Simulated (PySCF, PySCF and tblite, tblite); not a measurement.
# C5H4O3: conformers and averaged spectra

Which conformers does C5H4O3 (`O=C(O)c1ccoc1`) populate, and what do their averaged NMR parameters look like?

Programs: PySCF 2.14.0 with density-fitted response routines of our own, and tblite 0.8.0. All values are computed, except where a source is named. Atoms count from 0 throughout.

## 1. The starting structure

12 atoms, charge 0, multiplicity 1; geometry from: MMFF94s geometry.

Bonds of the start (Å): C1–C3 1.44, C1–O2 1.36, C3–C4 1.43, C3–C7 1.38, C4–C5 1.38, C4–H9 1.08, C5–H10 1.08, C5–O6 1.36, C7–H11 1.07, O0–C1 1.23, O2–H8 0.98, O6–C7 1.36.

## 2. GFN2-xTB relaxation, conformer 1

What the job is given:

```
{"job": {"xc": "GFN2-xTB", "basis": "xTB", "kind": "relax"}, "charge": 0, "multiplicity": 1}
O      2.160200    -0.988400    -0.859000
C      1.564800    -0.090400    -0.266400
O      2.276400     0.933800     0.270400
C      0.145100    -0.022900    -0.046800
C     -0.853900    -0.957100    -0.452700
C     -2.061700    -0.463300    -0.018200
O     -1.871000     0.707400     0.648900
C     -0.532000     0.965300     0.640100
H      3.197100     0.722900     0.025800
H     -0.705400    -1.869300    -1.015900
H     -3.083400    -0.805100    -0.089700
H     -0.235100     1.866300     1.137400
```

Started as:

```console
> OMP_NUM_THREADS=1 python ens_run.py task.json out
```

One launch serves the whole session.

The program printed:

```text
step      E/eV     max force
  0    -678.47724    2.003
  1    -678.52742    2.219
  2    -678.56074    0.540
  3    -678.56872    0.297
  4    -678.57759    0.281
  5    -678.58367    0.297
  6    -678.58737    0.183
  7    -678.59068    0.175
  8    -678.59216    0.098
  9    -678.59271    0.056
 10    -678.59291    0.028
 11    -678.59291    0.028
 12    -678.59296    0.024
 13    -678.59307    0.024
 14    -678.59311    0.029
 15    -678.59318    0.024
 16    -678.59322    0.017
 17    -678.59324    0.014
 18    -678.59326    0.016
 19    -678.59328    0.014
 20    -678.59331    0.016
 21    -678.59334    0.017
 22    -678.59337    0.016
 23    -678.59340    0.014
 24    -678.59342    0.014
 25    -678.59343    0.016
 26    -678.59345    0.015
 27    -678.59347    0.013
 28    -678.59349    0.009
 29    -678.59349    0.004
 30    -678.59349    0.004
 31    -678.59349    0.003
```

Relaxing gained 0.116 eV and moved the atoms by 0.04 Å on average (rms).

GFN2-xTB relaxation, conformer 2:

What the job is given:

```
{"job": {"xc": "GFN2-xTB", "basis": "xTB", "kind": "relax"}, "charge": 0, "multiplicity": 1}
O      2.264300    -1.006200    -0.753700
C      1.578900    -0.136600    -0.216100
O      2.191900     0.925900     0.363700
C      0.146300    -0.131800    -0.101500
C     -0.720200     0.810200     0.527100
C     -2.004800     0.340500     0.347400
O     -1.984400    -0.832900    -0.329300
C     -0.678200    -1.116900    -0.586600
H      3.138500     0.763300     0.193800
H     -0.439100     1.725500     1.026000
H     -2.980400     0.703100     0.633200
H     -0.511600    -2.044900    -1.130200
```

The program printed:

```text
step      E/eV     max force
  0    -678.47100    1.930
  1    -678.52958    2.142
  2    -678.55936    0.574
  3    -678.56749    0.313
  4    -678.57583    0.258
  5    -678.58146    0.300
  6    -678.58466    0.169
  7    -678.58753    0.132
  8    -678.58924    0.140
  9    -678.59002    0.081
 10    -678.59037    0.051
 11    -678.59063    0.045
 12    -678.59092    0.053
 13    -678.59126    0.058
 14    -678.59155    0.052
 15    -678.59176    0.050
 16    -678.59195    0.051
 17    -678.59224    0.052
 18    -678.59267    0.059
 19    -678.59316    0.058
 20    -678.59350    0.040
 21    -678.59350    0.040
 22    -678.59360    0.031
 23    -678.59374    0.029
 24    -678.59375    0.028
 25    -678.59377    0.013
 26    -678.59380    0.012
 27    -678.59381    0.012
 28    -678.59382    0.006
 29    -678.59382    0.006
 30    -678.59382    0.005
 31    -678.59383    0.006
 32    -678.59383    0.005
 33    -678.59383    0.006
 34    -678.59384    0.006
 35    -678.59384    0.005
 36    -678.59384    0.004
 37    -678.59385    0.004
 38    -678.59385    0.005
 39    -678.59385    0.004
 40    -678.59385    0.003
```

Relaxing gained 0.123 eV and moved the atoms by 0.05 Å on average (rms).

## 3. DFT optimisation, start 1: PBE0-D3(BJ)/def2-SVP

What the job is given:

```
{"job": {"kind": "geom", "xc": "PBE0", "basis": "def2-SVP", "d3": "d3bj", "grid": 1, "maxiter": 40}, "charge": 0, "multiplicity": 1}
O      2.115299    -1.016522    -0.874115
C      1.568708    -0.126177    -0.275102
O      2.247477     0.907690     0.254625
C      0.129743    -0.026134    -0.034108
C     -0.789620    -1.110887     0.068957
C     -2.000879    -0.542782     0.293341
O     -1.897910     0.800209     0.335698
C     -0.618762     1.110530     0.139115
H      3.056342     1.062361    -0.258373
H     -0.549022    -2.149251    -0.017045
H     -2.976076    -0.963972     0.435131
H     -0.339735     2.145322     0.138524
```

The program printed:

```text
step      E/eV     max force
  0    -11370.02891   0.8616
  1    -11370.14659   1.3090
  2    -11370.16425   1.3287
  3    -11370.17254   1.1553
  4    -11370.18068   1.7859
  5    -11370.19299   0.8747
  6    -11370.21250   0.6386
  7    -11370.22364   0.4420
  8    -11370.22797   0.3552
  9    -11370.23393   0.4022
 10    -11370.23661   0.1453
 11    -11370.23548   0.5449
 12    -11370.23775   0.1118
 13    -11370.23805   0.1812
 14    -11370.23840   0.0946
 15    -11370.23870   0.0396
 16    -11370.23872   0.0603
 17    -11370.23877   0.0166
```

It took 1.7 min on 1 thread of Arm Neoverse V2, shared host; peak memory 0.49 GiB.

Gain 0.210 eV; displacement 0.22 Å root mean square.

## 4. DFT optimisation, start 2: PBE0-D3(BJ)/def2-SVP

What the job is given:

```
{"job": {"kind": "geom", "xc": "PBE0", "basis": "def2-SVP", "d3": "d3bj", "grid": 1, "maxiter": 40}, "charge": 0, "multiplicity": 1}
O      2.241976    -1.020587    -0.764520
C      1.588003    -0.165399    -0.221458
O      2.147000     0.910630     0.354187
C      0.129905    -0.169040    -0.109884
C     -0.751021     0.947012    -0.007108
C     -1.998973     0.420426     0.072109
O     -1.953843    -0.925496     0.026371
C     -0.676509    -1.279282    -0.082720
H      2.985631     1.118537    -0.086173
H     -0.468636     1.978315     0.004196
H     -2.965338     0.875564     0.160361
H     -0.434727    -2.322205    -0.133291
```

The program printed:

```text
step      E/eV     max force
  0    -11370.01684   0.8773
  1    -11370.13675   1.4194
  2    -11370.15103   1.4256
  3    -11370.15833   1.5173
  4    -11370.15604   2.1892
  5    -11370.19482   0.5773
  6    -11370.21189   0.6365
  7    -11370.21853   0.6554
  8    -11370.22656   0.1726
  9    -11370.22953   0.6715
 10    -11370.23212   0.1981
 11    -11370.23303   0.0523
 12    -11370.23343   0.1256
 13    -11370.23378   0.0727
 14    -11370.23403   0.0382
 15    -11370.23414   0.0268
 16    -11370.23418   0.0088
```

It took 95 s on 1 thread of Arm Neoverse V2, shared host; peak memory 0.49 GiB.

Relaxing gained 0.217 eV and moved the atoms by 0.21 Å on average (rms).

## 5. Shieldings, conformer 1: WP04/pcSseg-1 in chloroform

What the job is given:

```
{"job": {"xc": "WP04", "basis": "pcSseg-1", "solvent": "chloroform", "kind": "nmr", "pop": true}, "charge": 0, "multiplicity": 1}
O      2.176002    -1.120846    -0.443382
C      1.575667    -0.097621    -0.234986
O      2.177818     1.101806    -0.186357
C      0.129437    -0.008255    -0.006049
C     -0.792695    -1.105301    -0.003046
C     -2.009671    -0.557796     0.252082
O     -1.901582     0.785250     0.404842
C     -0.614634     1.112813     0.248822
H      3.119015     0.937925    -0.348616
H     -0.550352    -2.151368    -0.172309
H     -3.010092    -0.969636     0.353413
H     -0.353350     2.163417     0.342233
```

The program printed:

```text
coarse grid: 11168 points
cycle   1  E = -427.0207244937  dE =  1.688e+00  |g| = 1.403e+00  |ddm| = 3.524e+00
cycle   2  E = -426.2360143322  dE =  7.847e-01  |g| = 2.440e+00  |ddm| = 2.947e+00
cycle   3  E = -427.3068667629  dE = -1.071e+00  |g| = 4.841e-01  |ddm| = 2.322e+00
cycle   4  E = -427.3495515457  dE = -4.268e-02  |g| = 1.634e-01  |ddm| = 4.290e-01
cycle   5  E = -427.3537773696  dE = -4.226e-03  |g| = 4.477e-02  |ddm| = 1.096e-01
cycle   6  E = -427.3542022562  dE = -4.249e-04  |g| = 1.171e-02  |ddm| = 4.400e-02
cycle   7  E = -427.3542235081  dE = -2.125e-05  |g| = 5.719e-03  |ddm| = 1.145e-02
cycle   8  E = -427.3542302454  dE = -6.737e-06  |g| = 1.432e-03  |ddm| = 4.696e-03
final grid: 111152 points
cycle   9  E = -427.4664978226  dE = -5.213e-05  |g| = 1.047e-02  |ddm| = 3.869e-02
cycle  10  E = -427.4664448024  dE =  5.302e-05  |g| = 1.995e-02  |ddm| = 2.117e-02
cycle  11  E = -427.4665176597  dE = -7.286e-05  |g| = 2.746e-03  |ddm| = 1.472e-02
cycle  12  E = -427.4665191277  dE = -1.468e-06  |g| = 4.845e-04  |ddm| = 2.020e-03
cycle  13  E = -427.4665191613  dE = -3.361e-08  |g| = 2.089e-04  |ddm| = 4.246e-04
cycle  14  E = -427.4665191694  dE = -8.058e-09  |g| = 6.150e-05  |ddm| = 1.758e-04
cycle  15  E = -427.4665191700  dE = -6.718e-10  |g| = 2.265e-05  |ddm| = 6.241e-05
converged SCF energy = -427.4665191700

GIAO shielding tensors (ppm)
atom      isotropic    diamagn.    paramagn.     s11        s22        s33       span
  0 O      -69.190     405.364    -474.554   -275.629   -197.397    265.456    541.085
  1 C        4.407     248.119    -243.712    -91.448     40.406     64.264    155.711
  2 O      121.419     394.711    -273.292    -32.068    146.519    249.805    281.873
  3 C       48.714     257.709    -208.994    -16.794     39.134    123.802    140.596
  4 C       53.539     249.467    -195.928    -35.898     48.613    147.902    183.800
  5 C       22.664     253.813    -231.149    -54.523     30.498     92.016    146.539
  6 O       19.351     398.101    -378.749   -115.904    -63.353    237.311    353.216
  7 C       17.397     252.277    -234.880    -59.169     12.979     98.382    157.551
  8 H       24.944      28.539      -3.595     20.835     21.067     32.930     12.094
  9 H       24.581      31.665      -7.084     22.185     24.968     26.590      4.404
 10 H       24.133      28.888      -4.754     21.215     25.584     25.601      4.387
 11 H       23.589      30.699      -7.110     20.381     24.083     26.304      5.923
```

Run time: 13 s. Hardware: 1 thread of Arm Neoverse V2, shared host; peak memory 0.91 GiB.

Key values: HOMO -8.31 eV, LUMO -3.30 eV; dipole 1.85 D.

## 6. Single-point energy, conformer 1: PBE0/def2-TZVP in chloroform

Changed since step 5:

```diff
@@ -1,2 +1,2 @@
-{"job": {"xc": "WP04", "basis": "pcSseg-1", "solvent": "chloroform", "kind": "nmr", "pop": true}, "charge": 0, "multiplicity": 1}
+{"job": {"xc": "PBE0", "basis": "def2-TZVP", "solvent": "chloroform", "kind": "sp"}, "charge": 0, "multiplicity": 1}
 O      2.176002    -1.120846    -0.443382
```

The program printed:

```text
coarse grid: 11168 points
cycle   1  E = -418.1610458641  dE =  1.751e+00  |g| = 9.691e-01  |ddm| = 3.097e+00
cycle   2  E = -417.8640532682  dE =  2.970e-01  |g| = 1.612e+00  |ddm| = 2.943e+00
cycle   3  E = -418.3180571366  dE = -4.540e-01  |g| = 2.493e-01  |ddm| = 2.226e+00
cycle   4  E = -418.3287263604  dE = -1.067e-02  |g| = 8.397e-02  |ddm| = 2.662e-01
cycle   5  E = -418.3298747714  dE = -1.148e-03  |g| = 1.697e-02  |ddm| = 7.387e-02
cycle   6  E = -418.3299334552  dE = -5.868e-05  |g| = 5.628e-03  |ddm| = 1.676e-02
cycle   7  E = -418.3299395131  dE = -6.058e-06  |g| = 1.999e-03  |ddm| = 5.932e-03
final grid: 111152 points
cycle   8  E = -418.3182157611  dE = -4.264e-05  |g| = 1.475e-02  |ddm| = 8.659e-02
cycle   9  E = -418.3181327644  dE =  8.300e-05  |g| = 2.579e-02  |ddm| = 2.410e-02
cycle  10  E = -418.3182533898  dE = -1.206e-04  |g| = 1.999e-03  |ddm| = 1.571e-02
cycle  11  E = -418.3182541881  dE = -7.982e-07  |g| = 4.822e-04  |ddm| = 1.676e-03
cycle  12  E = -418.3182542216  dE = -3.350e-08  |g| = 1.865e-04  |ddm| = 4.476e-04
cycle  13  E = -418.3182542280  dE = -6.493e-09  |g| = 5.737e-05  |ddm| = 1.920e-04
cycle  14  E = -418.3182542286  dE = -5.937e-10  |g| = 1.647e-05  |ddm| = 8.534e-05
converged SCF energy = -418.3182542286
```

Run time: 15 s. Hardware: 1 thread of Arm Neoverse V2, shared host; peak memory 1 GiB.

Key values: HOMO -7.09 eV, LUMO -1.00 eV; dipole 2.01 D.

## 7. Shieldings, conformer 2: WP04/pcSseg-1 in chloroform

What the job is given:

```
{"job": {"xc": "WP04", "basis": "pcSseg-1", "solvent": "chloroform", "kind": "nmr", "pop": false}, "charge": 0, "multiplicity": 1}
O      2.268622    -1.132145    -0.339621
C      1.592282    -0.146640    -0.181713
O      2.115138     1.083165    -0.066525
C      0.127417    -0.139580    -0.093059
C     -0.773122     0.963059     0.081873
C     -2.018077     0.417574     0.094581
O     -1.946425    -0.927424    -0.057990
C     -0.657117    -1.259123    -0.170563
H      3.075849     0.975328    -0.135609
H     -0.507980     2.012266     0.182189
H     -3.016732     0.832958     0.198591
H     -0.416388    -2.310962    -0.300086
```

The program printed:

```text
coarse grid: 11168 points
cycle   1  E = -427.0205779149  dE =  1.688e+00  |g| = 1.404e+00  |ddm| = 3.517e+00
cycle   2  E = -426.2367211159  dE =  7.839e-01  |g| = 2.440e+00  |ddm| = 2.926e+00
cycle   3  E = -427.3064252282  dE = -1.070e+00  |g| = 4.848e-01  |ddm| = 2.308e+00
cycle   4  E = -427.3489392411  dE = -4.251e-02  |g| = 1.687e-01  |ddm| = 4.336e-01
cycle   5  E = -427.3536270812  dE = -4.688e-03  |g| = 4.598e-02  |ddm| = 1.216e-01
cycle   6  E = -427.3541050890  dE = -4.780e-04  |g| = 9.838e-03  |ddm| = 4.665e-02
cycle   7  E = -427.3541235265  dE = -1.844e-05  |g| = 4.108e-03  |ddm| = 1.015e-02
cycle   8  E = -427.3541274539  dE = -3.927e-06  |g| = 1.010e-03  |ddm| = 3.587e-03
final grid: 111152 points
cycle   9  E = -427.4661603070  dE = -4.819e-05  |g| = 1.117e-02  |ddm| = 3.470e-02
cycle  10  E = -427.4660965008  dE =  6.381e-05  |g| = 2.159e-02  |ddm| = 2.219e-02
cycle  11  E = -427.4661827850  dE = -8.628e-05  |g| = 2.764e-03  |ddm| = 1.569e-02
cycle  12  E = -427.4661843604  dE = -1.575e-06  |g| = 5.310e-04  |ddm| = 2.151e-03
cycle  13  E = -427.4661844011  dE = -4.069e-08  |g| = 2.282e-04  |ddm| = 4.572e-04
cycle  14  E = -427.4661844101  dE = -9.054e-09  |g| = 8.407e-05  |ddm| = 2.066e-04
cycle  15  E = -427.4661844115  dE = -1.359e-09  |g| = 2.161e-05  |ddm| = 8.032e-05
cycle  16  E = -427.4661844116  dE = -9.243e-11  |g| = 7.404e-06  |ddm| = 2.001e-05
converged SCF energy = -427.4661844116

GIAO shielding tensors (ppm)
atom      isotropic    diamagn.    paramagn.     s11        s22        s33       span
  0 O      -57.156     405.105    -462.261   -244.920   -192.334    265.786    510.707
  1 C        3.968     247.868    -243.900    -93.152     40.363     64.692    157.843
  2 O      117.401     394.611    -277.210    -31.626    146.330    237.499    269.124
  3 C       48.349     257.658    -209.309    -21.361     42.100    124.307    145.668
  4 C       54.704     249.261    -194.557    -30.527     47.737    146.903    177.430
  5 C       22.863     253.972    -231.109    -53.030     30.442     91.176    144.206
  6 O       18.853     398.024    -379.171   -119.194    -70.206    245.961    365.155
  7 C       15.259     252.313    -237.054    -66.478     14.595     97.659    164.137
  8 H       24.938      28.557      -3.619     20.948     21.100     32.766     11.819
  9 H       24.693      31.437      -6.744     22.217     25.023     26.840      4.623
 10 H       24.155      28.974      -4.819     21.237     25.591     25.636      4.399
 11 H       23.439      30.825      -7.385     20.400     23.863     26.055      5.655
```

It took 12 s on 1 thread of Arm Neoverse V2, shared host; peak memory 0.93 GiB.

In short: HOMO -8.30 eV, LUMO -3.29 eV; dipole 2.44 D.

## 8. Single-point energy, conformer 2: PBE0/def2-TZVP in chloroform

Changed since step 7:

```diff
@@ -1,2 +1,2 @@
-{"job": {"xc": "WP04", "basis": "pcSseg-1", "solvent": "chloroform", "kind": "nmr", "pop": false}, "charge": 0, "multiplicity": 1}
+{"job": {"xc": "PBE0", "basis": "def2-TZVP", "solvent": "chloroform", "kind": "sp"}, "charge": 0, "multiplicity": 1}
 O      2.268622    -1.132145    -0.339621
```

The program printed:

```text
coarse grid: 11168 points
cycle   1  E = -418.1607799522  dE =  1.752e+00  |g| = 9.701e-01  |ddm| = 3.087e+00
cycle   2  E = -417.8669558920  dE =  2.938e-01  |g| = 1.609e+00  |ddm| = 2.976e+00
cycle   3  E = -418.3182325059  dE = -4.513e-01  |g| = 2.455e-01  |ddm| = 2.232e+00
cycle   4  E = -418.3284672142  dE = -1.023e-02  |g| = 8.660e-02  |ddm| = 2.602e-01
cycle   5  E = -418.3297386918  dE = -1.271e-03  |g| = 1.729e-02  |ddm| = 8.090e-02
cycle   6  E = -418.3298023435  dE = -6.365e-05  |g| = 5.153e-03  |ddm| = 1.863e-02
cycle   7  E = -418.3298076627  dE = -5.319e-06  |g| = 1.538e-03  |ddm| = 4.547e-03
final grid: 111152 points
cycle   8  E = -418.3178675802  dE = -4.928e-05  |g| = 1.284e-02  |ddm| = 7.790e-02
cycle   9  E = -418.3178104908  dE =  5.709e-05  |g| = 2.189e-02  |ddm| = 2.308e-02
cycle  10  E = -418.3178956696  dE = -8.518e-05  |g| = 2.219e-03  |ddm| = 1.611e-02
cycle  11  E = -418.3178966219  dE = -9.523e-07  |g| = 4.880e-04  |ddm| = 1.910e-03
cycle  12  E = -418.3178966585  dE = -3.658e-08  |g| = 1.707e-04  |ddm| = 4.529e-04
cycle  13  E = -418.3178966644  dE = -5.902e-09  |g| = 4.799e-05  |ddm| = 1.541e-04
cycle  14  E = -418.3178966648  dE = -4.060e-10  |g| = 1.781e-05  |ddm| = 6.884e-05
converged SCF energy = -418.3178966648
```

Run time: 15 s. Hardware: 1 thread of Arm Neoverse V2, shared host; peak memory 0.98 GiB.

In short: HOMO -7.07 eV, LUMO -0.99 eV; dipole 2.40 D.

## 9. Couplings, conformer 1: B3LYP/pcSseg-1+pcJ-1

What the job is given:

```
{"job": {"xc": "B3LYP", "basis": {"default": "pcSseg-1", "H": "pcJ-1"}, "nuclei": ["H", "F", "P", "Si", "B"], "kind": "j"}, "charge": 0, "multiplicity": 1}
O      2.176002    -1.120846    -0.443382
C      1.575667    -0.097621    -0.234986
O      2.177818     1.101806    -0.186357
C      0.129437    -0.008255    -0.006049
C     -0.792695    -1.105301    -0.003046
C     -2.009671    -0.557796     0.252082
O     -1.901582     0.785250     0.404842
C     -0.614634     1.112813     0.248822
H      3.119015     0.937925    -0.348616
H     -0.550352    -2.151368    -0.172309
H     -3.010092    -0.969636     0.353413
H     -0.353350     2.163417     0.342233
```

The program printed:

```text
coarse grid: 11168 points
cycle   1  E = -418.2845743545  dE =  1.723e+00  |g| = 1.052e+00  |ddm| = 3.345e+00
cycle   2  E = -417.7921781575  dE =  4.924e-01  |g| = 1.921e+00  |ddm| = 2.620e+00
cycle   3  E = -418.4559472396  dE = -6.638e-01  |g| = 3.897e-01  |ddm| = 2.018e+00
cycle   4  E = -418.4833888964  dE = -2.744e-02  |g| = 1.017e-01  |ddm| = 3.344e-01
cycle   5  E = -418.4849677092  dE = -1.579e-03  |g| = 2.747e-02  |ddm| = 6.962e-02
cycle   6  E = -418.4851153933  dE = -1.477e-04  |g| = 1.159e-02  |ddm| = 3.084e-02
cycle   7  E = -418.4851428970  dE = -2.750e-05  |g| = 4.297e-03  |ddm| = 1.254e-02
cycle   8  E = -418.4851468893  dE = -3.992e-06  |g| = 9.011e-04  |ddm| = 3.624e-03
final grid: 111152 points
cycle   9  E = -418.5772895435  dE = -3.618e-05  |g| = 6.086e-03  |ddm| = 2.470e-02
cycle  10  E = -418.5772744949  dE =  1.505e-05  |g| = 1.085e-02  |ddm| = 1.287e-02
cycle  11  E = -418.5772965461  dE = -2.205e-05  |g| = 1.827e-03  |ddm| = 9.198e-03
cycle  12  E = -418.5772971891  dE = -6.430e-07  |g| = 3.119e-04  |ddm| = 1.433e-03
cycle  13  E = -418.5772972013  dE = -1.227e-08  |g| = 1.610e-04  |ddm| = 2.849e-04
cycle  14  E = -418.5772972058  dE = -4.425e-09  |g| = 4.724e-05  |ddm| = 1.291e-04
cycle  15  E = -418.5772972062  dE = -4.356e-10  |g| = 1.579e-05  |ddm| = 5.315e-05
converged SCF energy = -418.5772972062

Indirect spin-spin couplings (Hz)
  i      j    bonds     total        FC       PSO       DSO        SD
  8 H    9 H    5     -0.350    -0.096     1.165    -1.419         -
  8 H   11 H    5     -0.166     0.090     1.490    -1.746         -
  9 H   10 H    3      2.230     2.539     0.892    -1.200         -
  9 H   11 H    4      0.394     0.797     1.820    -2.223         -
 10 H   11 H    4      1.229     1.610     1.962    -2.343         -
```

Wall time 12 s (1 thread of Arm Neoverse V2, shared host); peak memory 0.82 GiB.

Key values: HOMO -7.00 eV, LUMO -1.19 eV; dipole 1.49 D.

## 10. Couplings, conformer 2: B3LYP/pcSseg-1+pcJ-1

What the job is given:

```
{"job": {"xc": "B3LYP", "basis": {"default": "pcSseg-1", "H": "pcJ-1"}, "nuclei": ["H", "F", "P", "Si", "B"], "kind": "j"}, "charge": 0, "multiplicity": 1}
O      2.268622    -1.132145    -0.339621
C      1.592282    -0.146640    -0.181713
O      2.115138     1.083165    -0.066525
C      0.127417    -0.139580    -0.093059
C     -0.773122     0.963059     0.081873
C     -2.018077     0.417574     0.094581
O     -1.946425    -0.927424    -0.057990
C     -0.657117    -1.259123    -0.170563
H      3.075849     0.975328    -0.135609
H     -0.507980     2.012266     0.182189
H     -3.016732     0.832958     0.198591
H     -0.416388    -2.310962    -0.300086
```

The program printed:

```text
coarse grid: 11168 points
cycle   1  E = -418.2851403410  dE =  1.722e+00  |g| = 1.052e+00  |ddm| = 3.339e+00
cycle   2  E = -417.8156377188  dE =  4.695e-01  |g| = 1.896e+00  |ddm| = 2.598e+00
cycle   3  E = -418.4575191815  dE = -6.419e-01  |g| = 3.766e-01  |ddm| = 1.981e+00
cycle   4  E = -418.4830103073  dE = -2.549e-02  |g| = 1.046e-01  |ddm| = 3.346e-01
cycle   5  E = -418.4848135556  dE = -1.803e-03  |g| = 2.764e-02  |ddm| = 8.323e-02
cycle   6  E = -418.4849797115  dE = -1.662e-04  |g| = 9.748e-03  |ddm| = 3.167e-02
cycle   7  E = -418.4849975524  dE = -1.784e-05  |g| = 4.168e-03  |ddm| = 1.053e-02
cycle   8  E = -418.4850011318  dE = -3.579e-06  |g| = 8.247e-04  |ddm| = 3.644e-03
final grid: 111152 points
cycle   9  E = -418.5770018664  dE = -3.391e-05  |g| = 6.948e-03  |ddm| = 2.263e-02
cycle  10  E = -418.5769793533  dE =  2.251e-05  |g| = 1.289e-02  |ddm| = 1.440e-02
cycle  11  E = -418.5770107994  dE = -3.145e-05  |g| = 1.924e-03  |ddm| = 1.047e-02
cycle  12  E = -418.5770115746  dE = -7.752e-07  |g| = 3.496e-04  |ddm| = 1.633e-03
cycle  13  E = -418.5770115907  dE = -1.618e-08  |g| = 1.711e-04  |ddm| = 3.072e-04
cycle  14  E = -418.5770115959  dE = -5.125e-09  |g| = 5.256e-05  |ddm| = 1.462e-04
cycle  15  E = -418.5770115964  dE = -5.272e-10  |g| = 1.454e-05  |ddm| = 5.654e-05
converged SCF energy = -418.5770115964

Indirect spin-spin couplings (Hz)
  i      j    bonds     total        FC       PSO       DSO        SD
  8 H    9 H    5     -0.239     0.006     1.477    -1.721         -
  8 H   10 H    6     -0.253    -0.020     1.189    -1.423         -
  8 H   11 H    5     -0.270    -0.011     1.194    -1.453         -
  9 H   10 H    3      2.235     2.540     0.868    -1.173         -
  9 H   11 H    4      0.406     0.811     1.818    -2.223         -
 10 H   11 H    4      1.303     1.686     1.968    -2.350         -
```

Wall time 12 s (1 thread of Arm Neoverse V2, shared host); peak memory 0.82 GiB.

This run: HOMO -6.98 eV, LUMO -1.17 eV; dipole 1.94 D.

(Continued in part 2 of 2.)
